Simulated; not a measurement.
# Si: from a guess to a relaxed structure

Aim: relax a trial structure of Si and see where it ends.

Program: an electronic-structure code. Level of theory: DFT PBE, scalar-relativistic, plane waves, PAW. These are calculated values, not measurements.

## (1) Starting point

The structure is tetragonal, space group I4_1/amd (No. 141). The conventional cell has a = 4.948 Å, b = 4.948 Å, c = 13.496 Å, α = 90.00°, β = 90.00°, γ = 90.00°. Si (site symmetry 2) is surrounded by 4 Si at 2.11 to 2.21 Å. Si (site symmetry 2/m) has 6 Si at 2.21 to 2.47 Å as nearest neighbours.

As a file:

```cif
data_structure
_symmetry_space_group_name_H-M 'P 1'
_symmetry_Int_Tables_number 1
_cell_length_a 7.6010
_cell_length_b 7.6010
_cell_length_c 7.6010
_cell_angle_alpha 142.009
_cell_angle_beta 142.009
_cell_angle_gamma 54.815
_cell_volume 165.21
loop_
_atom_site_label
_atom_site_type_symbol
_atom_site_fract_x
_atom_site_fract_y
_atom_site_fract_z
_atom_site_occupancy
Si1 Si 0.78711 0.78711 0.57422 1
Si2 Si 0.21289 0.21289 0.42578 1
Si3 Si 0.53711 0.46289 0.50000 1
Si4 Si 0.96289 0.03711 0.50000 1
Si5 Si 0.96289 0.46289 0.92578 1
Si6 Si 0.53711 0.03711 0.07422 1
Si7 Si 0.21289 0.78711 0.00000 1
Si8 Si 0.78711 0.21289 0.00000 1
Si9 Si 0.37500 0.62500 0.75000 1
Si10 Si 0.87500 0.62500 0.25000 1
Si11 Si 0.37500 0.12500 0.75000 1
Si12 Si 0.37500 0.62500 0.25000 1
```

The cell is invented: 4-, 6-connected net, elements by coordination (I4_1/amd, No. 141). Lengths come from tabulated atomic sizes and are only a guess.

## (2) Probe: one point on a coarse mesh

input.yaml

```yaml
crystal:
  lattice:
    - [-2.47404514, 2.47404514, 6.74782974]
    - [2.47404514, -2.47404514, 6.74782974]
    - [2.47404514, 2.47404514, -6.74782974]
  atoms:
    - { symbol: Si, position: [0.78711204, 0.78711204, 0.57422408] }
    - { symbol: Si, position: [0.21288796, 0.21288796, 0.42577592] }
    - { symbol: Si, position: [0.53711204, 0.46288796, 0.5] }
    - { symbol: Si, position: [0.96288796, 0.03711204, 0.5] }
    - { symbol: Si, position: [0.96288796, 0.46288796, 0.92577592] }
    - { symbol: Si, position: [0.53711204, 0.03711204, 0.07422408] }
    - { symbol: Si, position: [0.21288796, 0.78711204, 0.0] }
    - { symbol: Si, position: [0.78711204, 0.21288796, 0.0] }
    - { symbol: Si, position: [0.375, 0.625, 0.75] }
    - { symbol: Si, position: [0.875, 0.625, 0.25] }
    - { symbol: Si, position: [0.375, 0.125, 0.75] }
    - { symbol: Si, position: [0.375, 0.625, 0.25] }
basis:
  ecutwfc: 420
kpoints:
  mp_grid: { grid: [6, 6, 6] }
hamiltonian:
  xc: pbe
scf:
  occupations: { method: gaussian, width: 0.1 }
  lower_state_search: "off"
output:
  forces: true
  stress: true
  eigenvalues: true
```

Started as:

```sh
$ dft run input.yaml --threads 1 --pin off --max-ram 2560MiB --backend cpu --events-out ev --progress --plain --runs-dir out
```

Output, cut to the lines that bear on the results:

```text
Warning: RAYON_NUM_THREADS=1 ignored (pool sized by the plan → 1); use --threads N
[...]
Pseudopotentials: kind: paw
Pseudopotential: Si, paw, valence charge 4, recommended cutoff 420 eV (normal), Si.paw
Functional definition: PBE
[...]
Crystal: 12 atoms, lattice volume = 165.211 Å³
Basis set: ecut = 420 eV, 3251 PW (Γ), FFT grids on a1+a3, a2+a3, a3, exchange–correlation on 72×72×108 points (8 copies of the dense FFT grid, shifted against one another)
Bands: 36, of which v1, the nominal top of the filled ones, is band 24 counted from 1 (23 counted from 0)
Symmetry: 16 space group operations
Space group: I41/amd (ITA 141), of the structure as read, at distance tolerance 5.5e-5 Å
k-points: 30 of 216
[...]
Entropy (-TS):   -0.020510 eV (-1.709 meV/atom)
Fermi energy:    10.903894 eV
[...]
--- Forces (eV/Å), atoms counted from 1 ---
  atom   1  Si    -1.97841177    -1.97841177    -0.00000000
  atom   2  Si     1.97841177     1.97841177     0.00000000
  atom   3  Si     1.97841177    -1.97841177     0.00000000
  atom   4  Si    -1.97841177     1.97841177     0.00000000
  atom   5  Si     1.97841177     1.97841177     0.00000000
  atom   6  Si    -1.97841177    -1.97841177    -0.00000000
  atom   7  Si    -1.97841177     1.97841177     0.00000000
  atom   8  Si     1.97841177    -1.97841177    -0.00000000
[...]
--- Stress (GPa, compression-positive) ---
       52.086051       0.000000       0.000000
        0.000000      52.086051      -0.000000
        0.000000      -0.000000      48.588911
  P = ⅓ Tr σ = 50.9203 GPa (509.203 kbar)
--- Band table (eV; the first three rows and the last of 30) ---
[...]
```

It took 10 s on 1 thread of Arm Neoverse V2, shared host; peak memory 0.43 GiB.

The probe gives pressure 50.9 GPa, largest force 2.80 eV/Å, gap on this mesh none (metal). A guess like this is first relaxed loosely on the coarse mesh.

(Part 1 of 4 ends here.)
